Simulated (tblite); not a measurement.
# IPEA1-xTB run of SnCl2F2 (SMILES [F][Sn]([F])([Cl])[Cl])

What is the electronic atomisation energy of SnCl2F2 at IPEA1-xTB? 

The calculation is run with tblite 0.8.0.

10 further runs of the same task are left out: 10 set aside as unsound or not needed.

### 1 The molecule

SnCl2F2 has 5 atoms, charge 0, and is taken as a singlet. SMILES: `[F][Sn]([F])([Cl])[Cl]`. The shape is that of a PBE0-D4/def2-TZVP optimisation.

Bond lengths: F1–Sn2 1.887 Å, Sn2–F3 1.887 Å, Sn2–Cl4 2.271 Å, Sn2–Cl5 2.271 Å. Angles: F1–Sn2–F3 105.5°, F1–Sn2–Cl4 109.3°, F1–Sn2–Cl5 109.3°, F3–Sn2–Cl4 109.2°, F3–Sn2–Cl5 109.2°, Cl4–Sn2–Cl5 114.0°.

### 2 Energy and gradient at IPEA1-xTB

calc.py

```python
import json
import numpy as np
from tblite.interface import Calculator

symbols = ["F", "Sn", "F", "Cl", "Cl"]
numbers = np.array([9, 50, 9, 17, 17])
positions = np.array([
    [-0.136000, -0.318500, 1.871500],
    [0.031600, -0.036600, 0.013600],
    [1.509000, -1.080200, -0.523100],
    [-1.837700, -0.793000, -1.030000],
    [0.483000, 2.154700, -0.373400],
]) / 0.5291772  # angstrom to bohr

calc = Calculator("IPEA1-xTB", numbers, positions, charge=0, uhf=0)
calc.set("verbosity", 0)
calc.set("accuracy", 0.1)
calc.add("spin-polarization", 1.0)
result = calc.singlepoint()

print(f"total energy: {result.get('energy'):.8f} Eh")
eps = np.atleast_2d(result.get("orbital-energies")) * 27.211386
occ = np.atleast_2d(result.get("orbital-occupations"))
filled = occ.sum(axis=0) if eps.shape[0] == 1 else occ[0]
homo = np.nonzero(filled > 0.5)[0].max()
print("  MO   occupation   energy/eV")
for i in range(max(0, homo - 4), min(eps.shape[1], homo + 5)):
    print(f"{i + 1:4d} {filled[i]:10.4f} {eps[0, i]:12.4f}")
mu = result.get("dipole") * 2.541746
print(f"dipole: {np.linalg.norm(mu):.4f} D, components " + " ".join(f"{c:.4f}" for c in mu))
q = result.get("charges")
g = result.get("gradient")
print("atom     charge      dE/dx        dE/dy        dE/dz   (Eh/bohr)")
for i, s in enumerate(symbols):
    print(f"{s:<2}{i + 1:<3} {q[i]:9.4f} {g[i, 0]:12.7f} {g[i, 1]:12.7f} {g[i, 2]:12.7f}")
print(f"gradient norm {np.linalg.norm(g):.6f} Eh/bohr")
out = {k: np.asarray(result.get(k)).tolist() for k in ("energy", "gradient", "charges", "dipole", "orbital-energies", "orbital-occupations")}
out.update(symbols=symbols, positions=(positions * 0.529177210903).tolist())
json.dump(out, open("results.json", "w"))
```

Run with:

```console
$ python calc.py
```

The program printed:

```text
total energy: -22.04119875 Eh
  MO   occupation   energy/eV
  12     1.0000     -14.4399
  13     1.0000     -14.3227
  14     1.0000     -14.2782
  15     1.0000     -14.2753
  16     1.0000     -14.1247
  17     0.0000      -9.2055
  18     0.0000      -4.4815
  19     0.0000      -4.2486
  20     0.0000      -3.9730
dipole: 1.8757 D, components -1.0758 1.0888 -1.0841
atom     charge      dE/dx        dE/dy        dE/dz   (Eh/bohr)
F 1     -0.2245   -0.0002046    0.0029881   -0.0126933
Sn2      0.3756    0.0197429   -0.0199736    0.0199513
F 3     -0.2245   -0.0103130    0.0076627    0.0020481
Cl4      0.0367   -0.0102083   -0.0024421   -0.0062375
Cl5      0.0367    0.0009829    0.0117650   -0.0030686
gradient norm 0.042709 Eh/bohr
```

Run time: 0.32 s. Hardware: 1 thread of Intel Xeon at 2.50GHz (Skylake/Cascade Lake), shared host.

### 3 The Cl atom: the energy at IPEA1-xTB

script.py

```python
import json
import numpy as np
from tblite.interface import Calculator

symbols = ["Cl"]
numbers = np.array([17])
positions = np.array([  # bohr
    [0.000000, 0.000000, 0.000000],
])

calc = Calculator("IPEA1-xTB", numbers, positions, charge=0, uhf=1)
calc.set("accuracy", 0.1)
calc.add("spin-polarization", 1.0)
result = calc.singlepoint()

print(f"E(total): {result.get('energy'):.8f} Eh")
eps = np.atleast_2d(result.get("orbital-energies")) * 27.211386
occ = np.atleast_2d(result.get("orbital-occupations"))
filled = occ.sum(axis=0) if eps.shape[0] == 1 else occ[0]
homo = np.nonzero(filled > 0.5)[0].max()
print("  MO   occupation   energy/eV")
for i in range(max(0, homo - 4), min(eps.shape[1], homo + 5)):
    print(f"{i + 1:4d} {filled[i]:10.4f} {eps[0, i]:12.4f}")
mu = result.get("dipole") * 2.541746
print(f"Dipole moment: {np.linalg.norm(mu):.4f} D, components " + " ".join(f"{c:.4f}" for c in mu))
q = result.get("charges")
print("Charges:", " ".join(f"{s}{i + 1}={c:+.4f}" for i, (s, c) in enumerate(zip(symbols, q))))
out = {k: np.asarray(result.get(k)).tolist() for k in ("energy", "gradient", "charges", "dipole", "orbital-energies", "orbital-occupations")}
out.update(symbols=symbols, positions=(positions * 0.529177210903).tolist())
json.dump(out, open("results.json", "w"))
```

Run with:

```console
$ python script.py
```

The program printed:

```text
------------------------------------------------------------
  cycle        total energy    energy error   density error
------------------------------------------------------------
      1     -4.281271151567  -4.2812712E+00   4.0824829E-01
      2     -4.281271151567   0.0000000E+00   2.4494897E-01
      3     -4.281271151567   0.0000000E+00   1.4695469E-05
      4     -4.281271151567   0.0000000E+00   1.1376491E-14
------------------------------------------------------------

 total:                                   0.001 sec
E(total): -4.28127115 Eh
  MO   occupation   energy/eV
   1     1.0000     -24.9342
   2     1.0000     -13.9022
   3     1.0000     -13.9022
   4     1.0000     -13.9022
   5     0.0000      -2.1806
   6     0.0000      -2.1806
   7     0.0000      -2.1806
   8     0.0000      -2.1806
Dipole moment: 0.0000 D, components 0.0000 0.0000 0.0000
Charges: Cl1=+0.0000
```

It took 0.29 s on 1 thread of Intel Xeon at 2.50GHz (Skylake/Cascade Lake), shared host.

### 4 The F atom: the energy at IPEA1-xTB

run.py

```python
"""IPEA1-xTB single point"""
import json
import numpy as np
from tblite.interface import Calculator
from tblite.interface import symbols_to_numbers

geometry = """
F      0.000000     0.000000     0.000000
"""
lines = [l.split() for l in geometry.strip().splitlines()]
symbols = [l[0] for l in lines]
numbers = np.array(symbols_to_numbers(symbols))
positions = np.array([l[1:4] for l in lines], float) / 0.52917721

xtb = Calculator("IPEA1-xTB", numbers, positions, charge=0, uhf=1)
xtb.set("accuracy", 0.1)
xtb.add("spin-polarization", 1.0)
res = xtb.singlepoint()

print(f"E(total): {res.get('energy') * 2625.4996:.8f} kJ/mol")
eps = np.atleast_2d(res.get("orbital-energies")) * 27.211386
occ = np.atleast_2d(res.get("orbital-occupations"))
filled = occ.sum(axis=0) if eps.shape[0] == 1 else occ[0]
homo = np.nonzero(filled > 0.5)[0].max()
print("  MO   occupation   energy/eV")
for i in range(max(0, homo - 4), min(eps.shape[1], homo + 5)):
    print(f"{i + 1:4d} {filled[i]:10.4f} {eps[0, i]:12.4f}")
mu = res.get("dipole") * 2.541746
print(f"Dipole moment: {np.linalg.norm(mu):.4f} D, components " + " ".join(f"{c:.4f}" for c in mu))
q = res.get("charges")
print("Charges:", " ".join(f"{s}{i + 1}={c:+.4f}" for i, (s, c) in enumerate(zip(symbols, q))))
out = {k: np.asarray(res.get(k)).tolist() for k in ("energy", "gradient", "charges", "dipole", "orbital-energies", "orbital-occupations")}
out.update(symbols=symbols, positions=(positions * 0.529177210903).tolist())
json.dump(out, open("results.json", "w"))
```

Run the same way, it converges to -5.24724 Eh (log not shown).

### 5 The Sn atom: the energy at IPEA1-xTB

start.xyz

```xyz
1

Sn     0.000000     0.000000     0.000000
```

calc.py

```python
"""IPEA1-xTB single point with ASE"""
import json
import numpy as np
from ase.io import read
from tblite.ase import TBLite
from ase.units import Hartree
from ase.units import Debye

molecule = read("start.xyz")
start = molecule.get_positions()

molecule.calc = TBLite(
    method="IPEA1-xTB",
    multiplicity=3,
    accuracy=0.1,
    spin_polarization=1.0,
)
print(f"E: {molecule.get_potential_energy() / Hartree:.6f} Eh")
print(f"Dipole: {np.linalg.norm(molecule.get_dipole_moment()) / Debye:.4f} D")
print("Charges:", np.round(molecule.get_charges(), 4))
json.dump(dict(energy=molecule.get_potential_energy(), forces=molecule.get_forces().tolist(), dipole=molecule.get_dipole_moment().tolist(), charges=molecule.get_charges().tolist(),
               symbols=molecule.get_chemical_symbols(), start=start.tolist(), final=molecule.positions.tolist()), open("results.json", "w"))
```

Run the same way, it converges to -2.23330 Eh (log not shown).

### 6 Outcome

At IPEA1-xTB:

| quantity | value |
| --- | --- |
| molecule: total energy | -22.04120 Eh |
| molecule: dipole moment | 1.88 D |
| molecule: HOMO energy | -14.12 eV |
| molecule: LUMO energy | -9.21 eV |
| molecule: HOMO–LUMO gap | 4.92 eV |
| molecule: largest force on an atom | 1.771 eV/Å |
| Cl atom: total energy | -4.28127 Eh |
| Cl atom: dipole moment | 0.00 D |
| Cl atom: HOMO energy (as the program lists it) | -13.90 eV |
| Cl atom: LUMO energy (as the program lists it) | -2.18 eV |
| Cl atom: largest force on an atom | 0.000 eV/Å |
| F atom: total energy | -5.24724 Eh |
| F atom: dipole moment | 0.00 D |
| F atom: HOMO energy (as the program lists it) | -18.25 eV |
| F atom: LUMO energy (as the program lists it) | -6.97 eV |
| F atom: largest force on an atom | 0.000 eV/Å |
| Sn atom: total energy | -2.23330 Eh |
| Sn atom: dipole moment | 0.00 D |
| Sn atom: largest force on an atom | 0.000 eV/Å |
| electronic atomisation energy | 20.432 eV |

What this shows: Taking the molecule apart into free atoms costs 20.43 eV (1971 kJ/mol), before zero-point energy and without spin-orbit coupling. The largest force (molecule) is 1.77 eV/Å: the shape isn't a stationary point for this species at this level. Tight-binding and semi-empirical models aren't fitted to free atoms, so this value can be far from the true one.
